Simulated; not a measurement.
# ZrRe: a trial structure relaxed, part 3 of 3

Where does ZrRe go from the start given, nickel arsenide type (P6_3/mmc, No. 194)?

DFT PBE, scalar-relativistic, plane waves, PAW. Earlier steps stand in the parts before.

## 4. The relaxation (candidate A)

input.yaml

```yaml
crystal:
  lattice:
    - [3.1341714785, 0.0, 0.0]
    - [-1.5670857392, 2.7142721202, 0.0]
    - [0.0, 0.0, 8.6692324519]
  atoms:
    - { symbol: Zr, position: [0.0, 0.0, 0.0] }
    - { symbol: Zr, position: [0.0, 0.0, 0.5] }
    - { symbol: Re, position: [0.3333333333, 0.6666666667, 0.25] }
    - { symbol: Re, position: [0.6666666667, 0.3333333333, 0.75] }
basis:
  ecutwfc: 420
kpoints:
  mp_grid: { grid: [18, 18, 6] }
hamiltonian:
  xc: pbe
scf:
  occupations: { method: gaussian, width: 0.1 }
output:
  forces: true
  stress: true
  eigenvalues: true
relax:
  adjacent_minimum: "off"
  f_tol: 0.01
  max_steps: 80
  cell: { stress_tol: 0.05 }
```

Command:

```console
$ dft run input.yaml --threads 1 --pin off --max-ram 2560MiB --backend cpu --events-out ev --progress --plain --runs-dir out
```

Output:

```text
Warning: RAYON_NUM_THREADS=1 ignored (pool sized by the plan → 1); use --threads N
[... 9 set-up lines as earlier in the session ...]
Crystal: 4 atoms, lattice volume = 73.749 Å³
Basis set: ecut = 420 eV, 1433 PW (Γ), exchange–correlation on 48×48×120 points (8 copies of the dense FFT grid, shifted against one another)
Bands: 33, of which v1, the nominal top of the filled ones, is band 27 counted from 1 (26 counted from 0)
[... 1 set-up line as earlier in the session ...]
Space group: P63/mmc (ITA 194), of the structure as read, at distance tolerance 4.2e-5 Å
k-points: 148 of 1944
[... 8 set-up lines as earlier in the session ...]
SCF iter   1: F=—  HF=-30102.913987 eV  |F-HF|=—  |Δ(HF+E_count)|=         —  Δρ=8.41e-3  dr2=4.50e-2  ethr=1.77e-3  ⟨swp⟩=4.4  Hψ=15963  notcnv=0
preconditioner: auto → Kerker (q_TF=auto, 2.590 Å⁻¹)  [metal: Δε(μ)=0.010 eV  Ē_g=4.014 eV  σ=0.100 eV  W_gap=0.06  n_scr=24 (ndim 8)  ℏωp=20.3 eV  f_vac=0.000  D(μ)=3.46/eV (n_scr^D=38)]
SCF iter   2: F=—  HF=-30102.907147 eV  |F-HF|=—  |Δ(HF+E_count)|=   6.84e-3  Δρ=4.57e-3  dr2=1.39e-2  ethr=8.33e-5  ⟨swp⟩=1.5  Hψ=6202  notcnv=0
SCF iter   3: F=—  HF=-30102.903676 eV  |F-HF|=—  |Δ(HF+E_count)|=   3.47e-3  Δρ=6.40e-4  dr2=2.96e-4  ethr=2.58e-5  ⟨swp⟩=2.0  Hψ=6239  notcnv=0
SCF iter   4: F=—  HF=-30102.903625 eV  |F-HF|=—  |Δ(HF+E_count)|=   5.05e-5  Δρ=1.01e-4  dr2=4.18e-6  ethr=5.49e-7  ⟨swp⟩=2.1  Hψ=6311  notcnv=0
SCF iter   5: F=—  HF=-30102.903668 eV  |F-HF|=—  |Δ(HF+E_count)|=   4.32e-5  Δρ=2.16e-5  dr2=2.98e-7  ethr=7.73e-9  ⟨swp⟩=2.5  Hψ=7616  notcnv=0
SCF iter   6: F=-30102.903668 eV  HF=-30102.903668 eV  |F-HF|=7.35e-10  |Δ(HF+E_count)|=   2.12e-8  Δρ=3.20e-6  dr2=4.57e-9  ethr=1.85e-10  ⟨swp⟩=7.0  Hψ=18868  notcnv=0
SCF 1 converged in 6 iterations: F = -30102.903668 eV  dr2 = 4.57e-9
relax step   1: F+E_penalty+E_count = -30102.90366847 eV  Δ(F+E_penalty+E_count) = +0.000e0 eV  max|allowed force component| = 3.238e-17 eV/Å  Δτ_max = 0.0000 Å  P = +0.017 GPa  Ω = 73.749 Å³  (6 SCF iters, dr2 threshold 1.00e-7 eV, accepted)
Crystal: 4 atoms, lattice volume = 74.587 Å³
Basis set: ecut = 420 eV, 1457 PW (Γ), exchange–correlation on 48×48×120 points (8 copies of the dense FFT grid, shifted against one another)
[... 2 set-up lines as earlier in the session ...]
iter 1 solved again at ethr=8.90e-5 eV; its pass at ethr=3.10e-3 eV (dr2=4.80e-2 eV) is discarded
SCF iter   1: F=—  HF=-30102.905041 eV  |F-HF|=—  |Δ(HF+E_count)|=         —  Δρ=5.09e-3  dr2=4.83e-2  ethr=8.90e-5  ⟨swp⟩=1.0  Hψ=25726  notcnv=0
preconditioner: auto → Kerker (q_TF=auto, 2.585 Å⁻¹)  [metal: Δε(μ)=0.010 eV  Ē_g=4.022 eV  σ=0.100 eV  W_gap=0.05  n_scr=24 (ndim 8)  ℏωp=20.2 eV  f_vac=0.000  D(μ)=3.22/eV (n_scr^D=36)]
SCF iter   2: F=—  HF=-30102.900686 eV  |F-HF|=—  |Δ(HF+E_count)|=   4.36e-3  Δρ=2.31e-3  dr2=9.63e-3  ethr=8.90e-5  ⟨swp⟩=1.1  Hψ=4919  notcnv=0
SCF iter   3: F=—  HF=-30102.899583 eV  |F-HF|=—  |Δ(HF+E_count)|=   1.10e-3  Δρ=3.11e-4  dr2=5.87e-5  ethr=1.78e-5  ⟨swp⟩=1.9  Hψ=5382  notcnv=0
SCF iter   4: F=—  HF=-30102.899602 eV  |F-HF|=—  |Δ(HF+E_count)|=   1.87e-5  Δρ=3.98e-5  dr2=8.01e-7  ethr=1.09e-7  ⟨swp⟩=2.0  Hψ=6528  notcnv=0
iter 5 did not close the SCF: its close was put off for the readings that it lacked (scf_convergence_deferred on its scf_iter line)
SCF iter   5: F=-30102.899602 eV  HF=-30102.899602 eV  |F-HF|=6.99e-9  |Δ(HF+E_count)|=   6.61e-8  Δρ=7.42e-6  dr2=3.88e-8  ethr=1.48e-9  ⟨swp⟩=2.4  Hψ=7906  notcnv=0
SCF iter   6: F=-30102.899602 eV  HF=-30102.899602 eV  |F-HF|=6.15e-10  |Δ(HF+E_count)|=   3.08e-9  Δρ=1.77e-6  dr2=2.37e-9  ethr=7.18e-11  ⟨swp⟩=2.3  Hψ=15366  notcnv=0
the search or the solves at the SCF's close seem to have found levels that the self-consistency loop had missed (the run counts 3). By its estimate they hold under 1e-12 electrons; where the run keeps them, the occupations were computed again with them
SCF 2 converged in 6 iterations: F = -30102.899602 eV  dr2 = 2.37e-9
relax step   2: F+E_penalty+E_count = -30102.89960157 eV  Δ(F+E_penalty+E_count) = +4.067e-3 eV  max|allowed force component| = 5.551e-17 eV/Å  Δτ_max = 0.0000 Å  P = -1.094 GPa  Ω = 74.587 Å³  energy of the carried Pulay correction = -4.381e-4 eV  (6 SCF iters, dr2 threshold 4.00e-7 eV, rejected (line search))
Crystal: 4 atoms, lattice volume = 73.654 Å³
Basis set: ecut = 420 eV, 1421 PW (Γ), exchange–correlation on 48×48×120 points (8 copies of the dense FFT grid, shifted against one another)
iter 1 solved again at ethr=5.94e-5 eV; its pass at ethr=3.10e-3 eV (dr2=3.21e-2 eV) is discarded
SCF iter   1: F=—  HF=-30102.911086 eV  |F-HF|=—  |Δ(HF+E_count)|=         —  Δρ=3.79e-3  dr2=2.93e-2  ethr=5.94e-5  ⟨swp⟩=1.0  Hψ=23589  notcnv=0
preconditioner: auto → Kerker (q_TF=auto, 2.591 Å⁻¹)  [metal: Δε(μ)=0.005 eV  Ē_g=4.033 eV  σ=0.100 eV  W_gap=0.03  n_scr=24 (ndim 8)  ℏωp=20.3 eV  f_vac=0.000  D(μ)=3.48/eV (n_scr^D=38)]
SCF iter   2: F=—  HF=-30102.908521 eV  |F-HF|=—  |Δ(HF+E_count)|=   2.57e-3  Δρ=1.69e-3  dr2=5.79e-3  ethr=5.42e-5  ⟨swp⟩=1.1  Hψ=4921  notcnv=0
SCF iter   3: F=—  HF=-30102.907893 eV  |F-HF|=—  |Δ(HF+E_count)|=   6.28e-4  Δρ=2.14e-4  dr2=2.62e-5  ethr=1.07e-5  ⟨swp⟩=1.9  Hψ=5377  notcnv=0
SCF iter   4: F=—  HF=-30102.907924 eV  |F-HF|=—  |Δ(HF+E_count)|=   3.08e-5  Δρ=2.39e-5  dr2=3.06e-7  ethr=4.85e-8  ⟨swp⟩=2.1  Hψ=6755  notcnv=0
SCF iter   5: F=—  HF=-30102.907924 eV  |F-HF|=—  |Δ(HF+E_count)|=   1.41e-7  Δρ=5.23e-6  dr2=1.55e-8  ethr=5.67e-10  ⟨swp⟩=2.3  Hψ=8148  notcnv=0
SCF iter   6: F=—  HF=-30102.907924 eV  |F-HF|=—  |Δ(HF+E_count)|=  5.17e-10  Δρ=9.69e-7  dr2=7.16e-10  ethr=2.87e-11  ⟨swp⟩=2.2  Hψ=6854  notcnv=0
SCF iter   7: F=-30102.907924 eV  HF=-30102.907924 eV  |F-HF|=1.46e-11  |Δ(HF+E_count)|=  6.55e-11  Δρ=1.87e-7  dr2=2.91e-11  ethr=1.00e-12  ⟨swp⟩=4.5  Hψ=17837  notcnv=0
the search or the solves at the SCF's close seem to have found levels that the self-consistency loop had missed (the run counts 2). By its estimate they hold under 1e-12 electrons; where the run keeps them, the occupations were computed again with them
SCF 3 converged in 7 iterations: F = -30102.907924 eV  dr2 = 2.91e-11
relax step   3: F+E_penalty+E_count = -30102.90792359 eV  Δ(F+E_penalty+E_count) = -4.255e-3 eV  max|allowed force component| = 8.789e-17 eV/Å  Δτ_max = 0.0000 Å  P = +0.573 GPa  Ω = 73.654 Å³  energy of the carried Pulay correction = +3.075e-5 eV  (7 SCF iters, accepted)
Crystal: 4 atoms, lattice volume = 74.042 Å³
iter 1 solved again at ethr=4.44e-6 eV; its pass at ethr=3.10e-3 eV (dr2=2.40e-3 eV) is discarded
SCF iter   1: F=—  HF=-30102.908425 eV  |F-HF|=—  |Δ(HF+E_count)|=         —  Δρ=1.05e-3  dr2=2.40e-3  ethr=4.44e-6  ⟨swp⟩=2.1  Hψ=20522  notcnv=0
preconditioner: auto → Kerker (q_TF=auto, 2.588 Å⁻¹)  [metal: Δε(μ)=0.007 eV  Ē_g=4.026 eV  σ=0.100 eV  W_gap=0.04  n_scr=24 (ndim 8)  ℏωp=20.2 eV  f_vac=0.000  D(μ)=3.47/eV (n_scr^D=36)]
SCF iter   2: F=—  HF=-30102.908217 eV  |F-HF|=—  |Δ(HF+E_count)|=   2.08e-4  Δρ=4.58e-4  dr2=4.69e-4  ethr=4.44e-6  ⟨swp⟩=1.1  Hψ=4920  notcnv=0
SCF iter   3: F=—  HF=-30102.908166 eV  |F-HF|=—  |Δ(HF+E_count)|=   5.16e-5  Δρ=5.74e-5  dr2=2.09e-6  ethr=8.68e-7  ⟨swp⟩=1.9  Hψ=5418  notcnv=0
SCF iter   4: F=—  HF=-30102.908197 eV  |F-HF|=—  |Δ(HF+E_count)|=   3.16e-5  Δρ=7.84e-6  dr2=3.84e-8  ethr=3.87e-9  ⟨swp⟩=2.0  Hψ=8290  notcnv=0
iter 5 did not close the SCF: its close was put off for the readings that it lacked (scf_convergence_deferred on its scf_iter line)
SCF iter   5: F=-30102.908197 eV  HF=-30102.908197 eV  |F-HF|=5.42e-10  |Δ(HF+E_count)|=   3.87e-9  Δρ=1.70e-6  dr2=1.92e-9  ethr=7.11e-11  ⟨swp⟩=1.8  Hψ=5723  notcnv=0
SCF iter   6: F=-30102.908197 eV  HF=-30102.908197 eV  |F-HF|=5.09e-11  |Δ(HF+E_count)|=  1.09e-11  Δρ=3.27e-7  dr2=8.54e-11  ethr=3.56e-12  ⟨swp⟩=1.7  Hψ=13270  notcnv=0
the search or the solves at the SCF's close seem to have found levels that the self-consistency loop had missed (the run counts 1). By its estimate they hold under 1e-12 electrons; where the run keeps them, the occupations were computed again with them
SCF 4 converged in 6 iterations: F = -30102.908197 eV  dr2 = 8.54e-11
relax step   4: F+E_penalty+E_count = -30102.90819726 eV  Δ(F+E_penalty+E_count) = -2.737e-4 eV  max|allowed force component| = 1.480e-16 eV/Å  Δτ_max = 0.0000 Å  P = -0.279 GPa  Ω = 74.042 Å³  energy of the carried Pulay correction = -1.592e-4 eV  (6 SCF iters, dr2 threshold 4.00e-7 eV, accepted)
Crystal: 4 atoms, lattice volume = 73.918 Å³
iter 1 solved again at ethr=3.61e-7 eV; its pass at ethr=3.10e-3 eV (dr2=1.95e-4 eV) is discarded
SCF iter   1: F=—  HF=-30102.908363 eV  |F-HF|=—  |Δ(HF+E_count)|=         —  Δρ=2.97e-4  dr2=1.94e-4  ethr=3.61e-7  ⟨swp⟩=2.5  Hψ=20795  notcnv=0
preconditioner: auto → Kerker (q_TF=auto, 2.589 Å⁻¹)  [metal: Δε(μ)=0.002 eV  Ē_g=4.028 eV  σ=0.100 eV  W_gap=0.01  n_scr=24 (ndim 8)  ℏωp=20.3 eV  f_vac=0.000  D(μ)=3.49/eV (n_scr^D=36)]
SCF iter   2: F=—  HF=-30102.908377 eV  |F-HF|=—  |Δ(HF+E_count)|=   1.39e-5  Δρ=1.27e-4  dr2=3.66e-5  ethr=3.60e-7  ⟨swp⟩=1.1  Hψ=4924  notcnv=0
SCF iter   3: F=—  HF=-30102.908373 eV  |F-HF|=—  |Δ(HF+E_count)|=   4.11e-6  Δρ=1.65e-5  dr2=2.33e-7  ethr=6.78e-8  ⟨swp⟩=1.7  Hψ=5361  notcnv=0
iter 4 did not close the SCF: its close was put off for the readings that it lacked (scf_convergence_deferred on its scf_iter line)
SCF iter   4: F=-30102.908373 eV  HF=-30102.908373 eV  |F-HF|=1.82e-11  |Δ(HF+E_count)|=   3.95e-8  Δρ=2.20e-6  dr2=2.22e-9  ethr=4.31e-10  ⟨swp⟩=2.0  Hψ=6555  notcnv=0
iter 5 did not close the SCF: its close was put off for the readings that it lacked (scf_convergence_deferred on its scf_iter line)
SCF iter   5: F=-30102.908373 eV  HF=-30102.908373 eV  |F-HF|=1.02e-10  |Δ(HF+E_count)|=  1.49e-10  Δρ=4.83e-7  dr2=2.26e-10  ethr=4.12e-12  ⟨swp⟩=2.6  Hψ=8199  notcnv=0
SCF iter   6: F=-30102.908373 eV  HF=-30102.908373 eV  |F-HF|=1.46e-11  |Δ(HF+E_count)|=  2.91e-11  Δρ=1.11e-7  dr2=1.24e-11  ethr=1.00e-12  ⟨swp⟩=1.0  Hψ=10615  notcnv=0
SCF 5 converged in 6 iterations: F = -30102.908373 eV  dr2 = 1.24e-11
relax step   5: F+E_penalty+E_count = -30102.90837270 eV  Δ(F+E_penalty+E_count) = -1.754e-4 eV  max|allowed force component| = 3.701e-17 eV/Å  Δτ_max = 0.0000 Å  P = -0.001 GPa  Ω = 73.918 Å³  energy of the carried Pulay correction = -9.914e-5 eV  (6 SCF iters, dr2 threshold 2.21e-7 eV, accepted)
Initial wavefunctions: pseudopotential atomic-orbital guess (no wavefunctions were taken with the density)
iter 1 solved again at ethr=2.41e-8 eV; its pass at ethr=3.10e-3 eV (dr2=1.30e-5 eV) is discarded
SCF iter   1: F=—  HF=-30102.908451 eV  |F-HF|=—  |Δ(HF+E_count)|=         —  Δρ=3.28e-5  dr2=6.73e-8  ethr=2.41e-8  ⟨swp⟩=3.2  Hψ=30072  notcnv=0
SCF iter   2: F=—  HF=-30102.908483 eV  |F-HF|=—  |Δ(HF+E_count)|=   3.13e-5  Δρ=1.68e-5  dr2=1.70e-8  ethr=1.25e-10  ⟨swp⟩=2.0  Hψ=6745  notcnv=0
SCF iter   3: F=—  HF=-30102.908483 eV  |F-HF|=—  |Δ(HF+E_count)|=   1.83e-7  Δρ=8.10e-7  dr2=1.26e-10  ethr=3.15e-11  ⟨swp⟩=2.1  Hψ=8700  notcnv=0
iter 4 did not close the SCF: its close was put off for the readings that it lacked (scf_convergence_deferred on its scf_iter line)
SCF iter   4: F=-30102.908483 eV  HF=-30102.908483 eV  |F-HF|=3.64e-12  |Δ(HF+E_count)|=  1.38e-10  Δρ=9.35e-8  dr2=1.96e-12  ethr=1.00e-12  ⟨swp⟩=1.0  Hψ=4884  notcnv=0
iter 5 did not close the SCF: its close was put off for the readings that it lacked (scf_convergence_deferred on its scf_iter line)
SCF iter   5: F=-30102.908483 eV  HF=-30102.908483 eV  |F-HF|=3.64e-12  |Δ(HF+E_count)|=  3.64e-12  Δρ=1.65e-8  dr2=1.39e-13  ethr=1.00e-12  ⟨swp⟩=1.0  Hψ=4884  notcnv=0
iter 6 did not close the SCF: its close was put off for the readings that it lacked (scf_convergence_deferred on its scf_iter line)
SCF iter   6: F=-30102.908483 eV  HF=-30102.908483 eV  |F-HF|=0.00e0  |Δ(HF+E_count)|=  1.09e-11  Δρ=2.81e-9  dr2=6.26e-15  ethr=1.00e-12  ⟨swp⟩=1.0  Hψ=4884  notcnv=0
iter 7 did not close the SCF: its close was put off for the readings that it lacked (scf_convergence_deferred on its scf_iter line)
SCF iter   7: F=-30102.908483 eV  HF=-30102.908483 eV  |F-HF|=7.28e-12  |Δ(HF+E_count)|=    0.00e0  Δρ=7.92e-10  dr2=4.87e-16  ethr=1.00e-12  ⟨swp⟩=1.0  Hψ=4884  notcnv=0
SCF iter   8: F=-30102.908483 eV  HF=-30102.908483 eV  |F-HF|=7.28e-12  |Δ(HF+E_count)|=  7.28e-12  Δρ=1.42e-10  dr2=1.42e-17  ethr=1.00e-12  ⟨swp⟩=1.0  Hψ=10360  notcnv=0
SCF 6 converged in 8 iterations: F = -30102.908483 eV  dr2 = 1.42e-17
relax step   6: F+E_penalty+E_count = -30102.90848276 eV  Δ(F+E_penalty+E_count) = -1.101e-4 eV  max|allowed force component| = 8.789e-17 eV/Å  Δτ_max = 0.0000 Å  P = -0.001 GPa  Ω = 73.918 Å³  stress off target by 1.63e-3 GPa  SCF on the basis re-selected at this cell (its energy is not comparable with the rows above)  (8 SCF iters)
basis re-selected at this cell: Δ(F+E_penalty+E_count) = -1.101e-4 eV, ΔP = -0.001 GPa vs the last step (what re-selecting the basis moved, of the pressure what is left beyond the Pulay correction that the steps carried, after the strain that the cell walked since its last selection, with what the two solves' SCF thresholds leave and, on support functions, any second-order correction that the steps lacked; it is no measure of the basis error at this ecutwfc). This SCF's stress stands 1.63e-3 GPa from its target on what of the cell is left free (relax.cell.stress_tol is 5.00e-2 GPa) and its largest allowed force component is 8.79e-17 eV/Å (relax.f_tol is 1.00e-2 eV/Å): within both
SCF converged after 8 iterations
Free energy (F): -30102.908483 eV
Harris-Foulkes:  -30102.908483 eV  (|F-HF|=7.28e-12)
Internal energy: -30102.891057 eV  (E = F + TS)
E sigma→0 (E₀):  -30102.899770 eV
Entropy (-TS):   -0.017425 eV (-4.356 meV/atom)
Fermi energy:    18.068986 eV
--- Per-component energies (eV) ---
  E_band       = -392.912945
  E_kinetic    = 1747.987476
  E_local      = -3050.659246  (includes V_loc(G=0)·N_el)
  E_nonlocal   = 263.453158
  E_hartree    = 1041.938267
  E_xc         = -1129.798793
  E_vxc        = -988.458507  (∫ρ·V_xc dr)
  E_paw        = -23227.530913  (= ΣΔE_a)
  E_vpaw       = -449.112262  (= ΣTr[D̂ρ^β])
  E_aug_tail   = -0.000099  (compensation charges beyond the density's cutoff)
  E_ewald      = -5748.280907
  E_smearing   = -0.017425  (= −TS)
  E_closure    = 0.000000  (closes the sum)
  Σ components = -30102.908483   (vs F -30102.908483, Δ=0.00e0)
--- Forces (eV/Å), atoms counted from 1 ---
  atom   1  Zr    -0.00000000    -0.00000000    -0.00000000
  atom   2  Zr    -0.00000000    -0.00000000     0.00000000
  atom   3  Re     0.00000000     0.00000000     0.00000000
  atom   4  Re    -0.00000000    -0.00000000     0.00000000
  max |Σ_I F_I| component: 1.85e-17 eV/Å
--- Stress (GPa, compression-positive) ---
       -0.001108      -0.000000       0.000000
       -0.000000      -0.001108       0.000000
        0.000000       0.000000      -0.001627
  P = ⅓ Tr σ = -0.0013 GPa (-0.013 kbar)
--- Band table (eV; the first three rows and the last of 148) ---
  k-point 0: bands = ["-61.2526", "-61.2526", "-30.1021", "-30.0894", "-23.1031", "-23.1031", "-23.1029", "-23.1029", "-23.0643", "-23.0261", "-8.2805", "-8.1533", "-7.7546", "-7.7546", "-7.7509", "-7.7509", "10.8293", "12.6454", "13.9005", "14.3284", "16.6023", "16.6023", "16.9653", "16.9653", "17.1757", "17.2488", "17.2488", "18.7603", "18.7603", "19.3432", "19.4463", "19.4463", "20.0277"]
  k-point 1: bands = ["-61.2526", "-61.2526", "-30.1013", "-30.0903", "-23.1031", "-23.1031", "-23.1029", "-23.1029", "-23.0617", "-23.0287", "-8.2721", "-8.1619", "-7.7543", "-7.7543", "-7.7512", "-7.7512", "10.9160", "12.4543", "13.9331", "14.3233", "16.6366", "16.6366", "17.0191", "17.0191", "17.2043", "17.2043", "17.4031", "18.4197", "18.4197", "19.4453", "19.8192", "19.8192", "19.8797"]
  k-point 2: bands = ["-61.2526", "-61.2526", "-30.0989", "-30.0926", "-23.1031", "-23.1031", "-23.1030", "-23.1030", "-23.0548", "-23.0357", "-8.2490", "-8.1854", "-7.7537", "-7.7537", "-7.7518", "-7.7518", "11.1678", "12.0236", "14.0233", "14.2644", "16.7342", "16.7342", "17.0293", "17.0293", "17.2454", "17.2454", "17.9415", "17.9415", "17.9942", "19.4341", "19.7269", "20.3541", "20.3541"]
  k-point 147: bands = ["-61.2393", "-61.2393", "-29.9572", "-29.9572", "-23.2676", "-23.2676", "-23.2663", "-23.2663", "-23.0200", "-23.0200", "-8.3936", "-8.3936", "-8.3553", "-8.3553", "-8.0660", "-8.0660", "14.8460", "14.8460", "15.4589", "15.4589", "15.7023", "15.7023", "15.7614", "15.7614", "17.1051", "17.1051", "18.3520", "18.3520", "20.0104", "20.0104", "20.6770", "20.6770", "21.3580"]
--- Relaxed structure (5 steps of the walk, 4 accepted, 1 SCFs on fresh bases) ---
  F+E_penalty+E_count = -30102.90848276 eV   max|allowed force component| = 8.789e-17 eV/Å   (the final SCF, on the basis selected at the relaxed cell)
  cell:  # Å, volume = 73.9182 Å³
    - [3.151833310897639, -2.9030160732650736e-11, -1.3194382892706285e-33]
    - [-1.5759166554236788, 2.729567715745887, 4.727372592589042e-34]
    - [-3.7823276097853996e-33, -6.635662473307722e-35, 8.59199532195432]
  atoms:
    - { symbol: Zr, position: [1.8337425261196226e-34, 1.622371809377522e-34, -3.4223880348544583e-35] }
    - { symbol: Zr, position: [3.127271235541543e-34, 1.7258488268446375e-34, 0.49999999999999994] }
    - { symbol: Re, position: [0.33333333333333326, 0.6666666666666666, 0.24999999999999997] }
    - { symbol: Re, position: [0.6666666666666667, 0.33333333333333337, 0.7499999999999999] }
```

It took 50 s on 1 thread of Intel Xeon 6975P-C (Granite Rapids), shared host; peak memory 0.62 GiB.

Relaxation path:

```
step  E - E(step 1) (eV/cell)  largest force component (eV/Å)  pressure (GPa)  volume (Å³)
   1                   0.0000                          0.0000            0.02        73.75
   2                   0.0041                          0.0000           -1.09        74.59
   3                  -0.0043                          0.0000            0.57        73.65
   4                  -0.0045                          0.0000           -0.28        74.04
   5                  -0.0047                          0.0000            0.00        73.92
   6                  -0.0048                          0.0000            0.00        73.92
```

Step 1 is the start. Step 6 repeats the geometry before it on a plane-wave basis chosen anew for that cell, so its energy need not be comparable with the rows above. Step 2 was tried and not accepted.

|  | before | after | change |
| --- | --- | --- | --- |
| a (Å) | 3.134 | 3.152 | +0.6 % |
| b (Å) | 3.134 | 3.152 | +0.6 % |
| c (Å) | 8.669 | 8.592 | -0.9 % |
| volume (Å³/atom) | 18.44 | 18.48 | +0.2 % |
| shortest distance (Å) | 2.823 | 2.815 | -0.3 % |
| space group (0.01 Å) | P6_3/mmc | P6_3/mmc | same |

Forces and stress were held to the start's 24 operations: a distortion of lower symmetry was not tested.

## 5. Changing settings: mp_grid.grid [9, 9, 3]

input.yaml

```yaml
crystal:
  lattice:
    - [3.1518333109, 0.0, 0.0]
    - [-1.5759166554, 2.7295677157, 0.0]
    - [0.0, 0.0, 8.591995322]
  atoms:
    - { symbol: Zr, position: [0.0, 0.0, 0.0] }
    - { symbol: Zr, position: [0.0, 0.0, 0.5] }
    - { symbol: Re, position: [0.3333333333, 0.6666666667, 0.25] }
    - { symbol: Re, position: [0.6666666667, 0.3333333333, 0.75] }
basis:
  ecutwfc: 420
kpoints:
  mp_grid: { grid: [9, 9, 3] }
hamiltonian:
  xc: pbe
scf:
  occupations: { method: gaussian, width: 0.1 }
output:
  forces: true
  eigenvalues: true
  stress: true
```

Command:

```console
$ dft run input.yaml --threads 1 --pin off --max-ram 2560MiB --backend cpu --events-out ev --progress --plain --runs-dir out
```

Output (excerpt; [...] marks lines left out):

```text
Warning: RAYON_NUM_THREADS=1 ignored (pool sized by the plan → 1); use --threads N
[...]
[... 4 set-up lines as earlier in the session ...]
[...]
Crystal: 4 atoms, lattice volume = 73.918 Å³
[...]
--- Forces (eV/Å), atoms counted from 1 ---
  atom   1  Zr     0.00000000    -0.00000000     0.00000000
  atom   2  Zr     0.00000000    -0.00000000     0.00000000
  atom   3  Re     0.00000000     0.00000000     0.00000000
  atom   4  Re    -0.00000000    -0.00000000     0.00000000
[...]
--- Stress (GPa, compression-positive) ---
        0.120358       0.000000       0.000000
        0.000000       0.120358       0.000000
        0.000000       0.000000      -0.122724
  P = ⅓ Tr σ = 0.0393 GPa (0.393 kbar)
--- Band table (eV; the first three rows and the last of 24) ---
[...]
```

It took 1.4 s on 1 thread of Intel Xeon 6975P-C (Granite Rapids), shared host; peak memory 0.42 GiB.

| run | ending | energy change | pressure (GPa) | gap (eV) | force (eV/Å) | cycles | time |
| --- | --- | --- | --- | --- | --- | --- | --- |
| step 4 | converged | 0 | 0.0 | 0.00 | 0.00 | - | 50 s |
| variant | converged | +0.8 meV/atom | 0.0 | 0.00 | 0.00 | 6 | 1.4 s |

Changing the k-point mesh moves the energy by +0.8 meV/atom. Sampling errors of the energy have no fixed sign.

## 6. Ranking

The summary covers parts 1 to 3.

Formation energies count from the elements, computed with the same settings in runs not shown here.

Rows marked E are candidates relaxed earlier by the same steps.

```
candidate                                     start  space group at the end  atoms  volume (Å³/atom)  energy above the lowest (meV/atom)  gap on the mesh (eV)  formation energy (eV/atom)
       E1          CuPt (L1_1) type (R-3m, No. 166)                    R-3m      2             18.38                                 0.0                  0.00                      +0.192
        A  nickel arsenide type (P6_3/mmc, No. 194)                P6_3/mmc      4             18.48                                39.2                  0.00                      +0.231
```

What this shows: The lowest is E1, in R-3m; A follows 39 meV/atom higher. The ranking holds among these candidates alone. The lowest formation energy here, +0.19 eV/atom, is positive, so the elements lie lower than the structures tried; another structure of the compound can lie lower. Spin-orbit coupling is left out for Re.
